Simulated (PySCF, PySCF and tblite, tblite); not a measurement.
**C₉H₁₃ClSi: telling isomers apart by computed NMR**

Can the signals of one isomer of C₉H₁₃ClSi be assigned among several candidates?

Computed with tblite 0.8.0 (tight binding) and PySCF 2.14.0 (DFT, with response routines of our own); each step states its level. Atoms count from 0 throughout.

## (1) The starting structure

24 atoms, charge 0, multiplicity 1; geometry from: MMFF94s geometry. This is the first candidate.

Bonds of the start (Å): C0–H11 1.09, C0–H12 1.11, C0–H13 1.09, C0–Si1 1.88, C2–H14 1.09, C2–H15 1.11, C2–H16 1.10, C3–H17 1.09, C3–H18 1.10, C3–H19 1.08, C4–C5 1.41, C4–C9 1.41, C5–C6 1.40, C5–H20 1.09, C6–C7 1.39, C6–H21 1.09, C7–C8 1.40, C7–H22 1.09, C8–C9 1.41, C8–H23 1.09, C9–Cl10 1.73, Si1–C2 1.88, Si1–C3 1.87, Si1–C4 1.93.

## (2) GFN2-xTB relaxation, isomer A, conformer 1

What the job is given:

```
{"job": {"xc": "GFN2-xTB", "basis": "xTB", "kind": "relax"}, "charge": 0, "multiplicity": 1}
C     -2.201600    -0.499200     1.296600
Si    -1.240100     0.179500    -0.170200
C     -1.583900     2.020500    -0.292300
C     -1.791000    -0.631100    -1.768000
C      0.644700    -0.134100     0.119700
C      1.501300     0.985700     0.175800
C      2.882700     0.838600     0.370700
C      3.438700    -0.428000     0.513400
C      2.610700    -1.554900     0.448700
C      1.220400    -1.412300     0.255700
Cl     0.312600    -2.885100     0.193300
H     -2.142100    -1.588200     1.363400
H     -3.273400    -0.233900     1.209100
H     -1.837000    -0.072400     2.233100
H     -1.057700     2.471600    -1.138600
H     -2.666300     2.191100    -0.438200
H     -1.295200     2.548200     0.622700
H     -2.833700    -0.388400    -1.973700
H     -1.717900    -1.724500    -1.696500
H     -1.171800    -0.295000    -2.592400
H      1.121200     2.007400     0.083100
H      3.520900     1.716100     0.422900
H      4.507900    -0.544200     0.674200
H      3.038800    -2.547800     0.553300
```

Run with:

```bash
OMP_NUM_THREADS=1 python ens_run.py task.json out
```

One launch serves the whole session.

Standard output:

```text
step      E/eV     max force
  0    -874.76374    1.370
  1    -874.84366    0.619
  2    -874.87450    0.509
  3    -874.89144    0.412
  4    -874.90238    0.250
  5    -874.90754    0.204
  6    -874.91299    0.243
  7    -874.91773    0.257
  8    -874.92099    0.169
  9    -874.92254    0.089
 10    -874.92350    0.079
 11    -874.92436    0.089
 12    -874.92534    0.105
 13    -874.92645    0.083
 14    -874.92747    0.081
 15    -874.92828    0.075
 16    -874.92894    0.062
 17    -874.92956    0.055
 18    -874.93012    0.054
 19    -874.93057    0.041
 20    -874.93086    0.036
 21    -874.93086    0.036
 22    -874.93096    0.025
 23    -874.93112    0.020
 24    -874.93117    0.019
 25    -874.93127    0.025
 26    -874.93132    0.018
 27    -874.93137    0.014
 28    -874.93144    0.022
 29    -874.93154    0.029
 30    -874.93164    0.028
 31    -874.93173    0.024
 32    -874.93181    0.025
 33    -874.93189    0.027
 34    -874.93197    0.020
 35    -874.93203    0.018
 36    -874.93208    0.017
 37    -874.93211    0.015
 38    -874.93213    0.012
 39    -874.93215    0.011
 40    -874.93217    0.013
 41    -874.93219    0.012
 42    -874.93221    0.009
 43    -874.93222    0.007
 44    -874.93223    0.005
 45    -874.93223    0.005
 46    -874.93224    0.005
 47    -874.93224    0.004
 48    -874.93225    0.005
 49    -874.93225    0.007
 50    -874.93226    0.008
 51    -874.93227    0.005
 52    -874.93227    0.005
 53    -874.93228    0.005
 54    -874.93228    0.007
 55    -874.93229    0.007
 56    -874.93229    0.006
 57    -874.93230    0.005
 58    -874.93230    0.005
 59    -874.93231    0.005
 60    -874.93231    0.003
```

Relaxing gained 0.169 eV and moved the atoms by 0.06 Å on average (rms).

## (3) Shieldings, isomer A, conformer 1: B3LYP/6-31G*

What the job is given:

```
{"job": {"xc": "B3LYP", "basis": "6-31G*", "kind": "nmr", "pop": true}, "charge": 0, "multiplicity": 1}
C     -2.192456    -0.526100     1.339292
Si    -1.224828     0.156434    -0.156446
C     -1.573468     2.027125    -0.289522
C     -1.762908    -0.668942    -1.789884
C      0.647835    -0.083597     0.111864
C      1.518504     1.000216     0.181479
C      2.878124     0.837154     0.376424
C      3.409266    -0.434157     0.508791
C      2.573869    -1.534913     0.444761
C      1.216870    -1.343907     0.248777
Cl     0.206745    -2.745377     0.174354
H     -2.119312    -1.605682     1.412598
H     -3.245626    -0.273720     1.260038
H     -1.823195    -0.107445     2.271217
H     -1.048687     2.477646    -1.126183
H     -2.633928     2.201175    -0.441595
H     -1.284776     2.557618     0.612495
H     -2.795962    -0.424837    -2.018563
H     -1.684138    -1.749638    -1.744462
H     -1.152656    -0.329213    -2.621872
H      1.116365     1.996050     0.079883
H      3.524771     1.700933     0.425467
H      4.469106    -0.572729     0.661266
H      2.968749    -2.534330     0.545618
```

Standard output:

```text
coarse grid: 21088 points
cycle   1  E = -1100.4822197407  dE =  1.401e+00  |g| = 6.978e-01  |ddm| = 4.734e+00
cycle   2  E = -1100.4405340885  dE =  4.169e-02  |g| = 7.990e-01  |ddm| = 1.452e+00
cycle   3  E = -1100.6085803447  dE = -1.680e-01  |g| = 1.166e-01  |ddm| = 8.251e-01
cycle   4  E = -1100.6120124890  dE = -3.432e-03  |g| = 4.814e-02  |ddm| = 1.920e-01
cycle   5  E = -1100.6126204186  dE = -6.079e-04  |g| = 1.233e-02  |ddm| = 6.623e-02
cycle   6  E = -1100.6126617543  dE = -4.134e-05  |g| = 3.039e-03  |ddm| = 1.882e-02
cycle   7  E = -1100.6126638834  dE = -2.129e-06  |g| = 1.194e-03  |ddm| = 4.244e-03
final grid: 194384 points
cycle   8  E = -1100.5044903917  dE = -3.172e-05  |g| = 9.074e-03  |ddm| = 3.581e-02
cycle   9  E = -1100.5044772599  dE =  1.313e-05  |g| = 1.149e-02  |ddm| = 2.139e-02
cycle  10  E = -1100.5045124429  dE = -3.518e-05  |g| = 1.542e-03  |ddm| = 1.259e-02
cycle  11  E = -1100.5045131229  dE = -6.800e-07  |g| = 3.105e-04  |ddm| = 2.076e-03
cycle  12  E = -1100.5045131489  dE = -2.600e-08  |g| = 8.477e-05  |ddm| = 4.939e-04
cycle  13  E = -1100.5045131505  dE = -1.608e-09  |g| = 3.646e-05  |ddm| = 1.434e-04
cycle  14  E = -1100.5045131508  dE = -3.051e-10  |g| = 1.190e-05  |ddm| = 4.773e-05
converged SCF energy = -1100.5045131508

GIAO shielding tensors (ppm)
atom      isotropic    diamagn.    paramagn.     s11        s22        s33       span
  0 C      191.891     250.894     -59.003    188.014    190.188    197.472      9.458
  1 Si     408.759     884.851    -476.092    394.653    404.785    426.838     32.185
  2 C      192.776     251.517     -58.741    190.682    191.236    196.411      5.729
  3 C      191.908     250.959     -59.051    188.066    190.189    197.468      9.402
  4 C       60.565     260.400    -199.835     -7.218     10.275    178.637    185.855
  5 C       64.790     261.041    -196.250    -34.687     54.233    174.824    209.511
  6 C       74.375     256.852    -182.477    -21.395     61.016    183.503    204.898
  7 C       69.284     255.477    -186.193    -24.700     54.683    177.869    202.569
  8 C       70.404     257.652    -187.248    -16.628     65.688    162.153    178.780
  9 C       52.708     261.575    -208.867    -35.801     72.024    121.901    157.702
 10 Cl     732.235    1150.973    -418.737    597.530    621.509    977.667    380.138
 11 H       31.524      31.767      -0.243     25.562     31.729     37.281     11.719
 12 H       32.421      30.562       1.859     28.018     29.947     39.297     11.279
 13 H       32.438      32.000       0.438     28.861     30.114     38.337      9.476
 14 H       32.254      32.547      -0.293     28.456     29.763     38.542     10.086
 15 H       32.418      30.937       1.480     27.920     30.406     38.928     11.008
 16 H       32.252      32.512      -0.260     28.447     29.770     38.540     10.093
 17 H       32.420      30.599       1.821     28.022     29.943     39.295     11.273
 18 H       31.525      31.805      -0.279     25.561     31.729     37.285     11.724
 19 H       32.439      32.078       0.361     28.860     30.113     38.344      9.485
 20 H       25.169      35.344     -10.175     19.746     23.877     31.885     12.139
 21 H       25.418      28.578      -3.160     21.748     25.940     28.565      6.817
 22 H       25.272      25.929      -0.657     21.658     26.129     28.029      6.371
 23 H       25.330      29.280      -3.950     20.641     24.656     30.692     10.051
```

Wall time 37 s (1 thread of Arm Neoverse V2, shared host); peak memory 0.91 GiB.

Key values: HOMO -6.57 eV, LUMO -0.42 eV; dipole 1.41 D.

## (4) The ensemble, isomer A: properties at B3LYP/6-31G*

What the job is given:

```
{"job": {"study": "conf", "smiles": "C[Si](C)(C)c1ccccc1Cl", "search": {"seed": 4244, "n_embed": 60, "ff_keep": 14, "window": 2.5, "nmax": 4, "temps": [250, 298.15, 350], "t_ref": 298.15, "order": 0.001}, "level": {"nmr": {"xc": "B3LYP", "basis": "6-31G*"}}, "kind": "conf"}, "charge": 0, "multiplicity": 1}
C     -2.192456    -0.526100     1.339292
Si    -1.224828     0.156434    -0.156446
C     -1.573468     2.027125    -0.289522
C     -1.762908    -0.668942    -1.789884
C      0.647835    -0.083597     0.111864
C      1.518504     1.000216     0.181479
C      2.878124     0.837154     0.376424
C      3.409266    -0.434157     0.508791
C      2.573869    -1.534913     0.444761
C      1.216870    -1.343907     0.248777
Cl     0.206745    -2.745377     0.174354
H     -2.119312    -1.605682     1.412598
H     -3.245626    -0.273720     1.260038
H     -1.823195    -0.107445     2.271217
H     -1.048687     2.477646    -1.126183
H     -2.633928     2.201175    -0.441595
H     -1.284776     2.557618     0.612495
H     -2.795962    -0.424837    -2.018563
H     -1.684138    -1.749638    -1.744462
H     -1.152656    -0.329213    -2.621872
H      1.116365     1.996050     0.079883
H      3.524771     1.700933     0.425467
H      4.469106    -0.572729     0.661266
H      2.968749    -2.534330     0.545618
```

Standard output:

```text
conformer  sym    E(xTB)   E(DFT)   G(298.15 K)  weight  dipole/D
    1     Cs      0.000    0.000    0.000   1.0000    1.406

mean shielding (ppm) by class
class atoms           250 K   298.15 K      350 K
  0 C  0,2,3        192.192    192.192    192.192
  1 Si 1            408.759    408.759    408.759
  2 C  4             60.565     60.565     60.565
  3 C  5              64.79      64.79      64.79
  4 C  6             74.375     74.375     74.375
  5 C  7             69.284     69.284     69.284
  6 C  8             70.404     70.404     70.404
  7 C  9             52.708     52.708     52.708
  8 Cl 10           732.235    732.235    732.235
  9 H  11,12,13      32.188     32.188     32.188
 10 H  20            25.169     25.169     25.169
 11 H  21            25.418     25.418     25.418
 12 H  22            25.272     25.272     25.272
 13 H  23             25.33      25.33      25.33
```

The search (ETKDG and KDG, MMFF94s, GFN2-xTB) embedded 60 structures, kept 1 distinct ones after the force field and 1 after xTB; 1 was carried on (window 2.5 kcal/mol at the search's own energies). Energies: B3LYP/6-31G* with D3(BJ).

Conformer by conformer (298 K):

```
no.  group  mirror pair  ΔE xTB  ΔE DFT    ΔG  weight (%)  μ (D)  C0–Si1–C4–C5 (°)     A, B, C (GHz)
  1     Cs           no    0.00    0.00  0.00       100.0   1.41              -118  1.11, 0.71, 0.51
```

Energies in kcal/mol. ΔG holds xTB vibrations and rotation, symmetry numbers and mirror pairs.

Shifts against references run at the same level (¹H TMS 32.51, ¹³C TMS 191.9, ²⁹Si TMS 412.6 ppm of shielding), by class of atoms, at 298 K:

```
                   atoms                               environment  average
                      C9          aromatic carbon bearing chlorine    139.2
                      C4               substituted aromatic carbon    131.3
                      C5                               aromatic CH    127.1
                      C7                               aromatic CH    122.6
                      C8                               aromatic CH    121.5
                      C6                               aromatic CH    117.5
              C0, C2, C3                methyl carbon bonded to Si     -0.3
                     H20                hydrogen on an aromatic CH     7.34
                     H22                hydrogen on an aromatic CH     7.23
                     H23                hydrogen on an aromatic CH     7.18
                     H21                hydrogen on an aromatic CH     7.09
H11, H12, H13 and 6 more  hydrogen on a methyl carbon bonded to Si     0.32
                     Si1                     silicon bonded to 4 C      3.9
                    Cl10                      chlorine bonded to C  732 (σ)
```

Effective distances for nuclear Overhauser effects, ⟨r⁻⁶⟩^(−1/6) over all pairs of two classes (Å): H20···H21 2.45; H21···H22 2.47; H22···H23 2.47; H11···H20 3.18.

## (5) GFN2-xTB relaxation, isomer B, conformer 1

What the job is given:

```
{"job": {"xc": "GFN2-xTB", "basis": "xTB", "kind": "relax"}, "charge": 0, "multiplicity": 1}
C     -1.745600    -1.927900    -0.408800
Si    -1.265500    -0.170300     0.040800
C     -2.165800     1.035000    -1.050900
C     -1.708400     0.154600     1.838000
C      0.616800     0.088400    -0.163300
C      1.188000     1.340200     0.118400
C      2.566600     1.553100    -0.039600
C      3.390700     0.520400    -0.481400
C      2.831600    -0.729200    -0.776300
Cl     3.832700    -2.005800    -1.328800
C      1.452500    -0.946400    -0.625300
H     -2.835300    -2.068200    -0.275600
H     -1.514300    -2.137900    -1.442400
H     -1.234800    -2.655400     0.221500
H     -1.911200     0.891100    -2.101600
H     -1.931800     2.071700    -0.774500
H     -3.255600     0.911900    -0.950200
H     -2.781000    -0.006800     2.007200
H     -1.165500    -0.531700     2.513800
H     -1.453700     1.175100     2.138200
H      0.577800     2.176500     0.478800
H      2.995100     2.524400     0.194900
H      4.457100     0.691300    -0.593200
H      1.047700    -1.934300    -0.861800
```

Standard output:

```text
step      E/eV     max force
  0    -874.74931    1.242
  1    -874.83321    0.518
  2    -874.85514    0.291
  3    -874.86603    0.205
  4    -874.87295    0.141
  5    -874.87603    0.131
  6    -874.87886    0.138
  7    -874.88149    0.127
  8    -874.88330    0.077
  9    -874.88407    0.039
 10    -874.88407    0.039
 11    -874.88427    0.031
 12    -874.88457    0.026
 13    -874.88466    0.033
 14    -874.88486    0.032
 15    -874.88494    0.021
 16    -874.88504    0.023
 17    -874.88514    0.025
 18    -874.88529    0.029
 19    -874.88543    0.027
 20    -874.88554    0.026
 21    -874.88563    0.023
 22    -874.88572    0.021
 23    -874.88580    0.020
 24    -874.88590    0.026
 25    -874.88600    0.021
 26    -874.88608    0.018
 27    -874.88614    0.014
 28    -874.88619    0.025
 29    -874.88625    0.029
 30    -874.88631    0.020
 31    -874.88635    0.016
 32    -874.88636    0.006
 33    -874.88636    0.005
 34    -874.88637    0.004
 35    -874.88637    0.006
 36    -874.88637    0.004
```

Gain 0.137 eV; displacement 0.04 Å root mean square.

## (6) GFN2-xTB relaxation, isomer B, conformer 2

What the job is given:

```
{"job": {"xc": "GFN2-xTB", "basis": "xTB", "kind": "relax"}, "charge": 0, "multiplicity": 1}
C     -1.663200     0.756200    -1.791800
Si    -1.263300     0.240800    -0.044400
C     -1.616700     1.645500     1.150900
C     -2.302300    -1.243500     0.423600
C      0.603300    -0.176100     0.068100
C      1.052600    -1.450300     0.437200
C      2.426400    -1.727200     0.499700
C      3.366000    -0.739600     0.194500
C      2.927800     0.519100    -0.185500
Cl     4.069900     1.740900    -0.569700
C      1.555500     0.810400    -0.254800
H     -1.102700     1.642500    -2.076800
H     -1.445800    -0.042300    -2.487400
H     -2.731800     0.996300    -1.882300
H     -2.692400     1.914200     1.121800
H     -1.055400     2.542400     0.890800
H     -1.366600     1.374400     2.177000
H     -3.367400    -1.010100     0.374100
H     -2.111300    -2.086500    -0.238200
H     -2.079100    -1.573600     1.460400
H      0.355200    -2.238800     0.696100
H      2.761100    -2.718700     0.799800
H      4.427400    -0.961300     0.254400
H      1.241200     1.804900    -0.551800
```

Standard output:

```text
step      E/eV     max force
  0    -874.76838    1.093
  1    -874.84179    0.436
  2    -874.85864    0.287
  3    -874.86689    0.194
  4    -874.87336    0.134
  5    -874.87627    0.119
  6    -874.87954    0.116
  7    -874.88192    0.119
  8    -874.88358    0.079
  9    -874.88425    0.041
 10    -874.88448    0.028
 11    -874.88448    0.028
 12    -874.88455    0.021
 13    -874.88471    0.022
 14    -874.88478    0.022
 15    -874.88489    0.026
 16    -874.88498    0.022
 17    -874.88508    0.021
 18    -874.88518    0.026
 19    -874.88528    0.030
 20    -874.88539    0.029
 21    -874.88551    0.024
 22    -874.88561    0.019
 23    -874.88569    0.018
 24    -874.88575    0.017
 25    -874.88583    0.021
 26    -874.88591    0.022
 27    -874.88597    0.016
 28    -874.88602    0.014
 29    -874.88606    0.015
 30    -874.88610    0.012
 31    -874.88613    0.011
 32    -874.88615    0.008
 33    -874.88616    0.006
 34    -874.88616    0.004
 35    -874.88616    0.004
```

Relaxing gained 0.118 eV and moved the atoms by 0.03 Å on average (rms).

[end of part 1 of 4]
